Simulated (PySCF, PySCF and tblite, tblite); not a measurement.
# C₆H₁₄O: conformers and averaged spectra

Which conformers does C₆H₁₄O (`CC(C)OC(C)C`) populate, and what do their averaged NMR parameters look like?

Computed with tblite 0.8.0 (tight binding) and PySCF 2.14.0 (DFT, with response routines of our own); each step states its level. Atoms count from 0 throughout.

## (1) The starting structure

21 atoms, charge 0, multiplicity 1; geometry from: MMFF94s geometry.

Bonds of the start (Å): C0–C1 1.52, C0–H7 1.09, C0–H8 1.09, C0–H9 1.10, C1–C2 1.51, C1–H10 1.11, C1–O3 1.43, C2–H11 1.10, C2–H12 1.11, C2–H13 1.09, C4–C5 1.52, C4–C6 1.52, C4–H14 1.09, C5–H15 1.10, C5–H16 1.10, C5–H17 1.09, C6–H18 1.10, C6–H19 1.09, C6–H20 1.09, O3–C4 1.44.

## (2) GFN2-xTB relaxation, conformer 1

The job: settings as JSON, then the geometry in Å.

```
{"job": {"xc": "GFN2-xTB", "basis": "xTB", "kind": "relax"}, "charge": 0, "multiplicity": 1}
C     -1.925700     0.623400     0.834800
C     -1.174100    -0.322700    -0.086500
C     -1.983200    -0.651800    -1.315100
O      0.039500     0.300800    -0.529200
C      1.143200     0.152900     0.385000
C      2.080500     1.324100     0.115200
C      1.858800    -1.165300     0.115000
H     -2.889500     0.203900     1.141600
H     -1.356700     0.847100     1.742200
H     -2.120700     1.582800     0.340000
H     -0.958100    -1.264000     0.451300
H     -2.209100     0.255300    -1.894200
H     -2.945100    -1.126800    -1.045500
H     -1.430200    -1.319500    -1.983700
H      0.803500     0.209800     1.421000
H      1.563600     2.275600     0.299200
H      2.962000     1.288700     0.776400
H      2.424400     1.328300    -0.923800
H      2.745600    -1.266000     0.756300
H      1.203700    -2.016600     0.326000
H      2.158800    -1.243300    -0.926500
```

Run with:

```bash
$ OMP_NUM_THREADS=1 python ens_run.py task.json out
```

The driver reads the study from task.json and runs its stages one after another.

Output:

```text
step      E/eV     max force
  0    -654.51238    1.103
  1    -654.56650    0.296
  2    -654.57244    0.177
  3    -654.57528    0.113
  4    -654.57693    0.094
  5    -654.57783    0.078
  6    -654.57853    0.055
  7    -654.57904    0.052
  8    -654.57945    0.043
  9    -654.57982    0.048
 10    -654.58017    0.039
 11    -654.58017    0.039
 12    -654.58033    0.031
 13    -654.58059    0.023
 14    -654.58069    0.023
 15    -654.58089    0.033
 16    -654.58104    0.026
 17    -654.58122    0.031
 18    -654.58139    0.032
 19    -654.58158    0.040
 20    -654.58180    0.044
 21    -654.58201    0.036
 22    -654.58218    0.028
 23    -654.58230    0.022
 24    -654.58238    0.020
 25    -654.58243    0.017
 26    -654.58248    0.016
 27    -654.58253    0.019
 28    -654.58257    0.020
 29    -654.58260    0.012
 30    -654.58263    0.010
 31    -654.58266    0.011
 32    -654.58268    0.016
 33    -654.58271    0.013
 34    -654.58273    0.009
 35    -654.58274    0.009
 36    -654.58275    0.009
 37    -654.58276    0.007
 38    -654.58277    0.007
 39    -654.58278    0.006
 40    -654.58280    0.010
 41    -654.58281    0.011
 42    -654.58282    0.009
 43    -654.58284    0.008
 44    -654.58286    0.011
 45    -654.58288    0.012
 46    -654.58290    0.010
 47    -654.58292    0.009
 48    -654.58294    0.009
 49    -654.58295    0.011
 50    -654.58297    0.010
 51    -654.58298    0.011
 52    -654.58299    0.010
 53    -654.58300    0.009
 54    -654.58302    0.012
 55    -654.58303    0.011
 56    -654.58304    0.006
 57    -654.58305    0.003
```

Gain 0.071 eV; displacement 0.04 Å root mean square.

GFN2-xTB relaxation, conformer 2:

The job: settings as JSON, then the geometry in Å.

```
{"job": {"xc": "GFN2-xTB", "basis": "xTB", "kind": "relax"}, "charge": 0, "multiplicity": 1}
C      1.807700    -1.087700     0.778400
C      0.950100     0.096900     0.296700
C      1.851800     1.270700    -0.060500
O      0.249900    -0.306800    -0.876400
C     -1.178800    -0.273300    -0.814300
C     -1.713600     1.147400    -0.650600
C     -1.751900    -1.238300     0.202300
H      1.166400    -1.933600     1.033900
H      2.485200    -1.426700    -0.008200
H      2.384100    -0.823100     1.667500
H      0.276200     0.391300     1.111600
H      2.429400     1.608600     0.795100
H      1.229800     2.114800    -0.408400
H      2.529300     1.013300    -0.883200
H     -1.506400    -0.609900    -1.807700
H     -2.798400     1.176800    -0.760800
H     -1.472700     1.558500     0.343600
H     -1.256800     1.812700    -1.386100
H     -2.842000    -1.303300     0.119900
H     -1.325200    -2.240300     0.071100
H     -1.523000    -0.931100     1.235500
```

Output:

```text
step      E/eV     max force
  0    -654.50248    0.968
  1    -654.54316    0.278
  2    -654.55010    0.222
  3    -654.55508    0.174
  4    -654.55718    0.131
  5    -654.55846    0.088
  6    -654.55928    0.069
  7    -654.55985    0.042
  8    -654.56022    0.043
  9    -654.56053    0.040
 10    -654.56053    0.040
 11    -654.56067    0.034
 12    -654.56096    0.032
 13    -654.56106    0.041
 14    -654.56139    0.050
 15    -654.56163    0.037
 16    -654.56189    0.033
 17    -654.56210    0.034
 18    -654.56233    0.048
 19    -654.56250    0.040
 20    -654.56260    0.019
 21    -654.56265    0.011
 22    -654.56268    0.013
 23    -654.56271    0.013
 24    -654.56274    0.010
 25    -654.56276    0.011
 26    -654.56279    0.010
 27    -654.56281    0.011
 28    -654.56283    0.010
 29    -654.56284    0.010
 30    -654.56286    0.009
 31    -654.56288    0.008
 32    -654.56290    0.006
 33    -654.56291    0.007
 34    -654.56291    0.006
 35    -654.56292    0.006
 36    -654.56293    0.006
 37    -654.56293    0.006
 38    -654.56294    0.005
 39    -654.56294    0.004
 40    -654.56295    0.004
```

Relaxing gained 0.060 eV and moved the atoms by 0.03 Å on average (rms).

## (3) DFT optimisation, start 1: PBE0-D3(BJ)/def2-SVP

The job: settings as JSON, then the geometry in Å.

```
{"job": {"kind": "geom", "xc": "PBE0", "basis": "def2-SVP", "d3": "d3bj", "grid": 1, "maxiter": 40}, "charge": 0, "multiplicity": 1}
C     -1.953138     0.637623     0.848987
C     -1.175506    -0.307600    -0.071885
C     -1.982149    -0.633601    -1.325553
O      0.038573     0.284286    -0.501943
C      1.151195     0.143404     0.364944
C      2.077012     1.327487     0.100940
C      1.876652    -1.182946     0.118713
H     -2.881059     0.170335     1.167551
H     -1.367177     0.883842     1.731888
H     -2.180065     1.558830     0.318429
H     -0.963497    -1.241233     0.472835
H     -2.174442     0.280758    -1.879846
H     -2.927442    -1.097070    -1.057356
H     -1.419790    -1.310398    -1.963127
H      0.814102     0.176021     1.413200
H      1.549976     2.259392     0.286687
H      2.950535     1.275840     0.744936
H      2.395121     1.313703    -0.937799
H      2.726533    -1.274839     0.789528
H      1.208653    -2.024651     0.287989
H      2.226996    -1.222241    -0.909589
```

Output:

```text
step      E/eV     max force
  0     -8481.92067   0.8517
  1     -8481.97458   0.1457
  2     -8481.97551   0.0130
```

Run time: 20 s. Hardware: 1 thread of AMD EPYC 9B45, shared host; peak memory 0.69 GiB.

The energy fell by 0.055 eV, and the atoms moved 0.03 Å (root mean square).

## (4) DFT optimisation, start 2: PBE0-D3(BJ)/def2-SVP

The job: settings as JSON, then the geometry in Å.

```
{"job": {"kind": "geom", "xc": "PBE0", "basis": "def2-SVP", "d3": "d3bj", "grid": 1, "maxiter": 40}, "charge": 0, "multiplicity": 1}
C      1.814966    -1.091791     0.777806
C      0.970142     0.086781     0.290781
C      1.858739     1.279161    -0.067798
O      0.239543    -0.311950    -0.864645
C     -1.173107    -0.269019    -0.816178
C     -1.724846     1.148300    -0.633473
C     -1.767868    -1.230637     0.217334
H      1.176553    -1.930882     1.042088
H      2.488072    -1.407653    -0.014597
H      2.398062    -0.803417     1.648654
H      0.283683     0.385369     1.092461
H      2.443247     1.586747     0.795480
H      1.251304     2.117170    -0.399868
H      2.531656     1.000575    -0.874226
H     -1.452398    -0.622064    -1.817142
H     -2.803433     1.139880    -0.764714
H     -1.502338     1.534008     0.358905
H     -1.287232     1.814027    -1.373263
H     -2.846625    -1.275842     0.095431
H     -1.357136    -2.227071     0.074577
H     -1.549904    -0.904749     1.231914
```

Output:

```text
step      E/eV     max force
  0     -8481.82684   0.8581
  1     -8481.88177   0.1357
  2     -8481.88246   0.0134
```

Wall time 20 s (1 thread of AMD EPYC 9B45, shared host); peak memory 0.7 GiB.

The energy fell by 0.056 eV, and the atoms moved 0.03 Å (root mean square).

## (5) Shieldings, conformer 1: wB97X-D/pcSseg-1 in chloroform

The job: settings as JSON, then the geometry in Å.

```
{"job": {"xc": "wB97X-D", "basis": "pcSseg-1", "solvent": "chloroform", "kind": "nmr", "pop": true}, "charge": 0, "multiplicity": 1}
C     -1.920007     0.633183     0.852219
C     -1.167917    -0.303693    -0.082249
C     -1.965909    -0.642005    -1.325782
O      0.040101     0.285924    -0.512682
C      1.144890     0.148076     0.354849
C      2.056541     1.333373     0.106882
C      1.847187    -1.182071     0.122697
H     -2.861746     0.179985     1.196745
H     -1.319978     0.877425     1.741926
H     -2.154421     1.574115     0.330792
H     -0.949087    -1.246025     0.460434
H     -2.170048     0.274636    -1.900652
H     -2.926089    -1.112404    -1.067102
H     -1.397101    -1.327430    -1.970340
H      0.798273     0.187794     1.407703
H      1.520971     2.274583     0.297401
H      2.945708     1.293730     0.753553
H      2.388293     1.337538    -0.943044
H      2.708248    -1.300783     0.797910
H      1.166440    -2.029699     0.294663
H      2.206736    -1.239309    -0.916392
```

Output:

```text
coarse grid: 16288 points
cycle   1  E = -312.0254877373  dE =  7.683e-01  |g| = 6.187e-01  |ddm| = 3.675e+00
cycle   2  E = -312.0240876338  dE =  1.400e-03  |g| = 6.752e-01  |ddm| = 8.515e-01
cycle   3  E = -312.0998125983  dE = -7.572e-02  |g| = 6.150e-02  |ddm| = 4.662e-01
cycle   4  E = -312.1004785004  dE = -6.659e-04  |g| = 2.491e-02  |ddm| = 5.064e-02
cycle   5  E = -312.1006226511  dE = -1.442e-04  |g| = 2.795e-03  |ddm| = 2.166e-02
cycle   6  E = -312.1006247515  dE = -2.100e-06  |g| = 4.916e-04  |ddm| = 3.770e-03
final grid: 153664 points
cycle   7  E = -312.1587738229  dE = -2.295e-04  |g| = 5.042e-03  |ddm| = 4.555e-02
cycle   8  E = -312.1587782967  dE = -4.474e-06  |g| = 3.963e-03  |ddm| = 8.611e-03
cycle   9  E = -312.1587813804  dE = -3.084e-06  |g| = 8.360e-04  |ddm| = 2.855e-03
cycle  10  E = -312.1587815036  dE = -1.232e-07  |g| = 4.599e-04  |ddm| = 1.074e-03
cycle  11  E = -312.1587815457  dE = -4.215e-08  |g| = 3.891e-05  |ddm| = 4.387e-04
cycle  12  E = -312.1587815464  dE = -7.310e-10  |g| = 1.747e-05  |ddm| = 1.154e-04
converged SCF energy = -312.1587815464

GIAO shielding tensors (ppm)
atom      isotropic    diamagn.    paramagn.     s11        s22        s33       span
  0 C      163.025     248.875     -85.850    143.067    160.200    185.807     42.740
  1 C      116.887     243.575    -126.688     87.202    103.865    159.593     72.391
  2 C      159.259     247.560     -88.301    140.513    152.334    184.931     44.418
  3 O      249.753     404.458    -154.705    213.913    260.553    274.791     60.878
  4 C      116.916     243.577    -126.661     87.242    103.872    159.633     72.391
  5 C      159.237     247.563     -88.326    140.461    152.346    184.905     44.444
  6 C      162.971     248.831     -85.860    143.021    160.130    185.762     42.740
  7 H       30.575      29.725       0.850     26.315     27.965     37.444     11.129
  8 H       29.803      31.817      -2.013     24.985     29.571     34.854      9.869
  9 H       30.588      31.010      -0.421     27.840     28.268     35.657      7.817
 10 H       28.108      33.755      -5.647     24.768     28.798     30.758      5.990
 11 H       30.275      30.457      -0.183     27.277     28.408     35.139      7.862
 12 H       30.413      29.044       1.369     26.237     27.913     37.089     10.851
 13 H       30.101      30.693      -0.592     25.696     28.630     35.977     10.281
 14 H       28.107      33.771      -5.664     24.770     28.825     30.726      5.956
 15 H       30.098      30.701      -0.603     25.692     28.636     35.967     10.274
 16 H       30.413      29.053       1.360     26.232     27.918     37.088     10.856
 17 H       30.273      30.457      -0.185     27.279     28.402     35.138      7.859
 18 H       30.570      29.713       0.856     26.310     27.960     37.439     11.130
 19 H       29.806      31.792      -1.986     24.994     29.549     34.873      9.879
 20 H       30.582      30.994      -0.413     27.829     28.271     35.645      7.816
```

It took 25 s on 1 thread of AMD EPYC 9B45, shared host; peak memory 1.1 GiB.

Key values: HOMO -9.08 eV, LUMO 3.29 eV; dipole 1.61 D.

The fields below are evaluated on a grid from the run's orbitals.

Frontier orbitals at wB97X-D/pcSseg-1, with the share of their density that lies nearest to each atom:

| orbital | energy (eV) | lies on |
| --- | --- | --- |
| HOMO | -9.08 | O3 58 %; C0, C6 about 7 % each |
| LUMO | 3.29 | 4 H atoms about 9 % each; H7, H18 about 7 % each |

ELF in a plane through or near 6 of the atoms.

Ten even steps from ' ' (0.00) to '@' (1.00):
```
                                                        
                                                        
                                                        
                              ----..                    
                            **@@@@**..                  
                            %%@@@@%%--::====..          
            ..      ==%%++  ++@@@@%%**@@@@@@@@::        
          ....    ..@@@@@@::..##%%**##@@@@@@@@==        
                  --@@@@@@++  ..--==**@@@@@@@@..        
                  ..##@@@@--  ::----::++##**::          
          ::**##++::----::  --@@@@##..                  
        ::@@@@@@@@**==--..  ++@@@@@@--                  
        ==@@@@@@@@##**%%##  ::@@@@@@::    ....          
        ::@@@@@@@@**@@@@@@++  **%%==        ..          
          ..====::--%%@@@@%%                            
                  ..**@@@@**                            
                    ..----                              
                                                        
                                                        
                                                        
```
The map spans 11.4 Å across and 9.0 Å up, centred on the molecule. Atoms in the plane (x, y in Å): H7 (2.7, 1.1), H8 (1.0, 1.8), H10 (1.0, -0.7), H14 (-1.0, 0.7), H18 (-2.7, -1.1), H19 (-1.0, -1.8).

On the surface of density 0.002 e/bohr³ the electrostatic potential runs from -1.68 V near O3 to 0.67 V near H8.

## (6) Single-point energy, conformer 1: PBE0/def2-TZVP in chloroform

The job, as its differences from that of step 5:

```diff
@@ -1,2 +1,2 @@
-{"job": {"xc": "wB97X-D", "basis": "pcSseg-1", "solvent": "chloroform", "kind": "nmr", "pop": true}, "charge": 0, "multiplicity": 1}
+{"job": {"xc": "PBE0", "basis": "def2-TZVP", "solvent": "chloroform", "kind": "sp"}, "charge": 0, "multiplicity": 1}
 C     -1.920007     0.633183     0.852219
```

Output:

```text
coarse grid: 16288 points
cycle   1  E = -311.9526004211  dE =  4.915e-01  |g| = 6.686e-01  |ddm| = 2.997e+00
cycle   2  E = -311.8866007421  dE =  6.600e-02  |g| = 9.062e-01  |ddm| = 1.522e+00
cycle   3  E = -312.0449802554  dE = -1.584e-01  |g| = 1.199e-01  |ddm| = 1.106e+00
cycle   4  E = -312.0474702513  dE = -2.490e-03  |g| = 3.688e-02  |ddm| = 9.174e-02
cycle   5  E = -312.0477582736  dE = -2.880e-04  |g| = 3.082e-03  |ddm| = 2.805e-02
cycle   6  E = -312.0477600937  dE = -1.820e-06  |g| = 5.326e-04  |ddm| = 3.456e-03
final grid: 153664 points
cycle   7  E = -312.0342025405  dE = -1.123e-04  |g| = 1.255e-02  |ddm| = 9.447e-02
cycle   8  E = -312.0341801396  dE =  2.240e-05  |g| = 1.677e-02  |ddm| = 1.702e-02
cycle   9  E = -312.0342347302  dE = -5.459e-05  |g| = 1.859e-03  |ddm| = 9.754e-03
cycle  10  E = -312.0342353853  dE = -6.551e-07  |g| = 2.909e-04  |ddm| = 1.855e-03
cycle  11  E = -312.0342354049  dE = -1.960e-08  |g| = 5.126e-05  |ddm| = 4.377e-04
cycle  12  E = -312.0342354055  dE = -5.518e-10  |g| = 2.134e-05  |ddm| = 6.144e-05
converged SCF energy = -312.0342354055
```

It took 14 s on 1 thread of AMD EPYC 9B45, shared host; peak memory 1.1 GiB.

This run: HOMO -7.16 eV, LUMO 1.24 eV; dipole 1.52 D.

## (7) Shieldings, conformer 2: wB97X-D/pcSseg-1 in chloroform

The job: settings as JSON, then the geometry in Å.

```
{"job": {"xc": "wB97X-D", "basis": "pcSseg-1", "solvent": "chloroform", "kind": "nmr", "pop": false}, "charge": 0, "multiplicity": 1}
C      1.790837    -1.094332     0.781743
C      0.969884     0.086074     0.289460
C      1.834163     1.283946    -0.067079
O      0.245590    -0.310791    -0.860784
C     -1.164365    -0.267244    -0.810841
C     -1.700302     1.148896    -0.641809
C     -1.744563    -1.237100     0.211029
H      1.138687    -1.937376     1.051777
H      2.471002    -1.433829    -0.014264
H      2.393305    -0.824505     1.662551
H      0.273396     0.386078     1.094630
H      2.442353     1.609581     0.790777
H      1.212257     2.130214    -0.393488
H      2.511220     1.022008    -0.894752
H     -1.463193    -0.619679    -1.812519
H     -2.795192     1.164067    -0.751886
H     -1.463385     1.560260     0.352299
H     -1.267368     1.814802    -1.402672
H     -2.839466    -1.290518     0.116000
H     -1.335224    -2.245758     0.055785
H     -1.518555    -0.927851     1.243568
```

Output:

```text
coarse grid: 16288 points
cycle   1  E = -312.0220886096  dE =  7.591e-01  |g| = 6.167e-01  |ddm| = 3.677e+00
cycle   2  E = -312.0226945901  dE = -6.060e-04  |g| = 6.648e-01  |ddm| = 8.284e-01
cycle   3  E = -312.0956126524  dE = -7.292e-02  |g| = 6.273e-02  |ddm| = 4.528e-01
cycle   4  E = -312.0963171565  dE = -7.045e-04  |g| = 2.431e-02  |ddm| = 5.052e-02
cycle   5  E = -312.0964566018  dE = -1.394e-04  |g| = 2.962e-03  |ddm| = 2.139e-02
cycle   6  E = -312.0964589485  dE = -2.347e-06  |g| = 4.527e-04  |ddm| = 3.940e-03
final grid: 153664 points
cycle   7  E = -312.1551339556  dE = -2.303e-04  |g| = 4.752e-03  |ddm| = 4.769e-02
cycle   8  E = -312.1551385503  dE = -4.595e-06  |g| = 3.670e-03  |ddm| = 9.342e-03
cycle   9  E = -312.1551412300  dE = -2.680e-06  |g| = 7.976e-04  |ddm| = 2.543e-03
cycle  10  E = -312.1551413458  dE = -1.158e-07  |g| = 4.564e-04  |ddm| = 1.102e-03
cycle  11  E = -312.1551413860  dE = -4.011e-08  |g| = 3.699e-05  |ddm| = 4.411e-04
cycle  12  E = -312.1551413866  dE = -6.660e-10  |g| = 1.419e-05  |ddm| = 1.141e-04
converged SCF energy = -312.1551413866

GIAO shielding tensors (ppm)
atom      isotropic    diamagn.    paramagn.     s11        s22        s33       span
  0 C      158.461     247.341     -88.880    139.308    151.647    184.427     45.119
  1 C      123.215     245.839    -122.624     92.675    117.436    159.534     66.858
  2 C      158.434     247.342     -88.908    139.374    151.555    184.374     45.001
  3 O      258.189     403.493    -145.304    245.683    251.421    277.462     31.779
  4 C      115.856     240.960    -125.105     85.880    101.122    160.565     74.684
  5 C      163.272     250.665     -87.393    143.437    161.349    185.029     41.592
  6 C      163.276     250.673     -87.397    143.351    161.358    185.118     41.767
  7 H       30.143      31.295      -1.151     25.267     29.854     35.309     10.042
  8 H       30.335      30.376      -0.040     27.405     28.277     35.324      7.919
  9 H       30.493      29.661       0.832     26.302     27.926     37.252     10.949
 10 H       27.994      34.795      -6.801     25.279     29.084     29.620      4.340
 11 H       30.492      29.653       0.839     26.293     27.933     37.249     10.956
 12 H       30.136      31.281      -1.145     25.266     29.846     35.298     10.031
 13 H       30.331      30.372      -0.041     27.409     28.266     35.316      7.907
 14 H       27.581      31.026      -3.445     24.132     26.104     32.509      8.377
 15 H       30.527      29.532       0.994     26.116     28.224     37.239     11.123
 16 H       30.015      32.309      -2.293     26.651     29.973     33.422      6.770
 17 H       30.152      31.068      -0.916     26.010     28.322     36.123     10.113
 18 H       30.528      29.536       0.992     26.130     28.204     37.249     11.118
 19 H       30.158      31.098      -0.940     25.995     28.371     36.109     10.115
 20 H       30.025      32.313      -2.288     26.676     29.949     33.449      6.773
```

Run time: 20 s. Hardware: 1 thread of AMD EPYC 9B45, shared host; peak memory 1.1 GiB.

This run: HOMO -9.04 eV, LUMO 3.29 eV; dipole 1.68 D.

## (8) Single-point energy, conformer 2: PBE0/def2-TZVP in chloroform

The job, as its differences from that of step 7:

```diff
@@ -1,2 +1,2 @@
-{"job": {"xc": "wB97X-D", "basis": "pcSseg-1", "solvent": "chloroform", "kind": "nmr", "pop": false}, "charge": 0, "multiplicity": 1}
+{"job": {"xc": "PBE0", "basis": "def2-TZVP", "solvent": "chloroform", "kind": "sp"}, "charge": 0, "multiplicity": 1}
 C      1.790837    -1.094332     0.781743
```

Output:

```text
coarse grid: 16288 points
cycle   1  E = -311.9492045662  dE =  4.828e-01  |g| = 6.668e-01  |ddm| = 3.021e+00
cycle   2  E = -311.8906113189  dE =  5.859e-02  |g| = 8.855e-01  |ddm| = 1.758e+00
cycle   3  E = -312.0407178928  dE = -1.501e-01  |g| = 1.183e-01  |ddm| = 1.323e+00
cycle   4  E = -312.0431309179  dE = -2.413e-03  |g| = 3.676e-02  |ddm| = 9.079e-02
cycle   5  E = -312.0434153334  dE = -2.844e-04  |g| = 4.495e-03  |ddm| = 2.809e-02
cycle   6  E = -312.0434189798  dE = -3.646e-06  |g| = 1.241e-03  |ddm| = 6.555e-03
final grid: 153664 points
cycle   7  E = -312.0301164513  dE = -1.227e-04  |g| = 1.309e-02  |ddm| = 1.357e-01
cycle   8  E = -312.0300900689  dE =  2.638e-05  |g| = 1.775e-02  |ddm| = 1.998e-02
cycle   9  E = -312.0301515300  dE = -6.146e-05  |g| = 1.830e-03  |ddm| = 1.009e-02
cycle  10  E = -312.0301521435  dE = -6.135e-07  |g| = 3.813e-04  |ddm| = 2.129e-03
cycle  11  E = -312.0301521759  dE = -3.240e-08  |g| = 7.488e-05  |ddm| = 6.965e-04
cycle  12  E = -312.0301521771  dE = -1.156e-09  |g| = 2.826e-05  |ddm| = 9.051e-05
cycle  13  E = -312.0301521772  dE = -1.752e-10  |g| = 3.354e-06  |ddm| = 2.550e-05
converged SCF energy = -312.0301521772
```

Wall time 15 s (1 thread of AMD EPYC 9B45, shared host); peak memory 1.1 GiB.

Key values: HOMO -7.13 eV, LUMO 1.24 eV; dipole 1.58 D.

(Part 1 of 2 ends here.)
